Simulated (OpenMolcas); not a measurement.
**CHBrF2 (bromodifluoromethane): a chain of runs**

Aim: the energy (HF/ANO-S-MB), then a single-point energy (CASSCF(2,2)/ANO-S-VDZP), then the energy (CASPT2(2,2)/ANO-S-VDZP) of CHBrF2 (bromodifluoromethane). 

The results are computed with OpenMolcas 26.06.

### Step 1. Starting point

CHBrF2 has 5 atoms, charge 0, and is taken as a singlet. As SMILES, `FC(F)Br`. The coordinates come from a PBE0-D4/def2-TZVP relaxation.

Bond lengths: F1–C2 1.332 Å, C2–F3 1.332 Å, C2–Br4 1.938 Å, C2–H5 1.090 Å. Angles: F1–C2–F3 108.5°, F1–C2–Br4 109.7°, F3–C2–Br4 109.7°, F1–C2–H5 110.3°, F3–C2–H5 110.3°, Br4–C2–H5 108.2°.

### Step 2. The energy at HF/ANO-S-MB (run 1)

File step1.input:

```
>>> EXPORT MOLCAS_PRINT=2
&GATEWAY
Coord
5
angstrom
F        0.174340      -0.623850       1.201130
C        0.141760       0.019230       0.034970
F        0.707870      -0.753840      -0.890480
Br      -1.695370       0.389750      -0.456680
H        0.671400       0.968700       0.111060
Basis=ANO-S-MB
Group=NoSym
&SEWARD
&SCF
PrOrbitals=0
```

On the command line:

```bash
$ export MOLCAS_MEM=1860
$ pymolcas step1.input > step1.log
```

Log:

```text
--- Start Module: gateway ---
[...]
--- Stop Module: gateway /rc=_RC_ALL_IS_WELL_ ---
--- Start Module: seward ---
[...]
      Basis functions           34
--- Stop Module: seward /rc=_RC_ALL_IS_WELL_ ---
[...]
--- Start Module: scf ---
[...]
       Convergence after   9 Iterations
[...]
::    Total SCF energy                              -2809.4829465665
[...]
      Total spin, S                                     0.0000000000
[...]
      Total electronic charge=   60.000000
      Total            charge=   -0.000000
[...]
      Dipole Moment (debye):
      Origin of the operator (angstrom)=   -0.8825    0.0446   -0.2279
                   X=  6.8854E-02               Y=  1.5671E+00               Z= -7.9797E-02           Total=  1.5706E+00
      Quadrupole Moment (debye*angstrom):
[...]
--- Stop Module: scf /rc=_RC_ALL_IS_WELL_ ---
[...]
```

Wall time 2.4 s (1 thread of Arm Neoverse V2, shared host); peak memory 0.37 GiB.

### Step 3. The energy at CASSCF(2,2)/ANO-S-VDZP (RICD fitting) (run 2)

File step2.input:

```
&GATEWAY
COORD
5
angstrom
F        0.174340      -0.623850       1.201130
C        0.141760       0.019230       0.034970
F        0.707870      -0.753840      -0.890480
Br      -1.695370       0.389750      -0.456680
H        0.671400       0.968700       0.111060
BASIS = ANO-S-MB
GROUP = NoSym
&SEWARD
&RASSCF
FILEORB = $CurrDir/step1.ScfOrb
ALTER = 1
1 20 30
SPIN = 1
NACTEL = 2 0 0
INACTIVE = 29
RAS2 = 2
ORBLISTING = Nothing
>>> COPY $Project.RunFile RUNFIL1
>>> COPY $Project.RasOrb INPORB
&GATEWAY
COORD
5
angstrom
F        0.174340      -0.623850       1.201130
C        0.141760       0.019230       0.034970
F        0.707870      -0.753840      -0.890480
Br      -1.695370       0.389750      -0.456680
H        0.671400       0.968700       0.111060
BASIS = ANO-S-VDZP
GROUP = NoSym
RICD
&SEWARD
>>> COPY $Project.RunFile RUNFIL2
&EXPBAS
&RASSCF
FILEORB = $Project.ExpOrb
SPIN = 1
NACTEL = 2 0 0
INACTIVE = 29
RAS2 = 2
ORBLISTING = Nothing
ORBAPPEAR = Compact
```

On the command line:

```bash
$ export MOLCAS_MEM=1860
$ pymolcas step2.input > step2.log
```

Log:

```text
--- Start Module: gateway ---
[...]
--- Stop Module: gateway /rc=_RC_ALL_IS_WELL_ ---
[...]
      Basis functions           34
[...]
      Number of active orbitals                  2
[...]
      Spin quantum number                      0.0
[...]
      Active orbitals                            2
[...]
      Number of CSFs                             3
[...]
      Number of root(s) required                 1
[...]
      Convergence after 12 iterations
[...]
      printout of CI-coefficients larger than  0.05 for root  1
      energy=   -2809.501416
      conf/sym  11     Coeff  Weight
             1  20   0.98919 0.97849
             3  02  -0.14667 0.02151
      Natural orbitals and occupation numbers for root  1
      sym 1:   1.956974   0.043026
      ************************************************************************************************************************
      *                                                    Final results                                                     *
[...]
::    RASSCF root number  1 Total energy:  -2809.50141575
[...]
      Basis functions           74
[...]
--- Start Module: expbas ---
[...]
--- Stop Module: expbas /rc=_RC_ALL_IS_WELL_ ---
--- Start Module: rasscf ---
[...]
      Convergence after 14 iterations
[...]
      Natural orbitals and occupation numbers for root  1
      sym 1:   1.962090   0.037910
      ************************************************************************************************************************
      *                                                    Final results                                                     *
[...]
::    RASSCF root number  1 Total energy:  -2809.83864383
[...]
      Total electronic charge=   60.000000
      Total            charge=   -0.000000
[...]
      Dipole Moment (debye):
      Origin of the operator (angstrom)=   -0.8825    0.0446   -0.2279
                   X=  3.6134E-01               Y=  1.6564E+00               Z= -1.0706E-02           Total=  1.6954E+00
      Quadrupole Moment (debye*angstrom):
[...]
--- Stop Module: rasscf /rc=_RC_ALL_IS_WELL_ ---
[...]
```

Run time: 7.8 s. Hardware: 1 thread of Arm Neoverse V2, shared host; peak memory 0.37 GiB.

### Step 4. A single-point energy at CASPT2(2,2)/ANO-S-VDZP (RICD fitting, ipea shift 0.25 Eh, pt2 variant SS) (run 3)

File step3.inp:

```
&gateway
  coord
  5
  angstrom
  F        0.174340      -0.623850       1.201130
  C        0.141760       0.019230       0.034970
  F        0.707870      -0.753840      -0.890480
  Br      -1.695370       0.389750      -0.456680
  H        0.671400       0.968700       0.111060
  basis = ANO-S-VDZP
  group = NoSym
  ricd

&seward

&rasscf
  fileorb = $CurrDir/step2.RasOrb
  spin = 1
  nactel = 2 0 0
  inactive = 29
  ras2 = 2
  orblisting = Nothing
  orbappear = Compact

&caspt2
  imaginary = 0.2
```

On the command line:

```bash
$ export MOLCAS_MEM=1860
$ pymolcas step3.inp > step3.log
```

Log:

```text
--- Start Module: gateway ---
[...]
--- Stop Module: gateway /rc=_RC_ALL_IS_WELL_ ---
[...]
      Basis functions           74
[...]
--- Start Module: rasscf ---
[...]
      Number of active orbitals                  2
[...]
      Spin quantum number                      0.0
[...]
      Active orbitals                            2
[...]
      Number of CSFs                             3
[...]
      Number of root(s) required                 1
[...]
      Convergence after  4 iterations
[...]
      printout of CI-coefficients larger than  0.05 for root  1
      energy=   -2809.838644
      conf/sym  11     Coeff  Weight
             1  20   0.99048 0.98105
             3  02  -0.13768 0.01895
      Natural orbitals and occupation numbers for root  1
      sym 1:   1.962091   0.037909
      ************************************************************************************************************************
      *                                                    Final results                                                     *
[...]
::    RASSCF root number  1 Total energy:  -2809.83864383
[...]
      Total electronic charge=   60.000000
      Total            charge=   -0.000000
[...]
      Dipole Moment (debye):
      Origin of the operator (angstrom)=   -0.8825    0.0446   -0.2279
                   X=  3.6133E-01               Y=  1.6564E+00               Z= -1.0711E-02           Total=  1.6954E+00
      Quadrupole Moment (debye*angstrom):
[...]
--- Stop Module: rasscf /rc=_RC_ALL_IS_WELL_ ---
[...]
--- Start Module: caspt2 ---
[...]
      E2 (Variational):          -0.6213397705
      Total energy:           -2810.4599835998
[...]
      Reference weight:           0.85197
[...]
::    CASPT2 Root  1     Total energy:  -2810.45998360
[...]
--- Stop Module: caspt2 /rc=_RC_ALL_IS_WELL_ ---
[...]
```

It took 4.5 s on 1 thread of Arm Neoverse V2, shared host; peak memory 0.14 GiB.

### Step 5. What came out

| quantity | value |
| --- | --- |
| run 1, HF/ANO-S-MB: total energy | -2809.48295 Eh |
| run 1, HF/ANO-S-MB: dipole moment | 1.57 D |
| run 1, HF/ANO-S-MB: HOMO energy | -12.95 eV |
| run 1, HF/ANO-S-MB: LUMO energy | 2.47 eV |
| run 1, HF/ANO-S-MB: HOMO–LUMO gap | 15.42 eV |
| run 2, CASSCF(2,2)/ANO-S-VDZP: total energy | -2809.83864 Eh |
| run 2, CASSCF(2,2)/ANO-S-VDZP: dipole moment (CASSCF density) | 1.70 D |
| run 3, CASPT2(2,2)/ANO-S-VDZP: total energy | -2810.45998 Eh |
| run 3, CASPT2(2,2)/ANO-S-VDZP: dipole moment (CASSCF density) | 1.70 D |

What this shows: Mulliken charges (run 1, HF/ANO-S-MB) run from -0.29 on F3 to +0.27 on H5. Mulliken charges (run 3, CASPT2(2,2)/ANO-S-VDZP) of the CASSCF density run from -0.24 on F1 to +0.49 on C2.
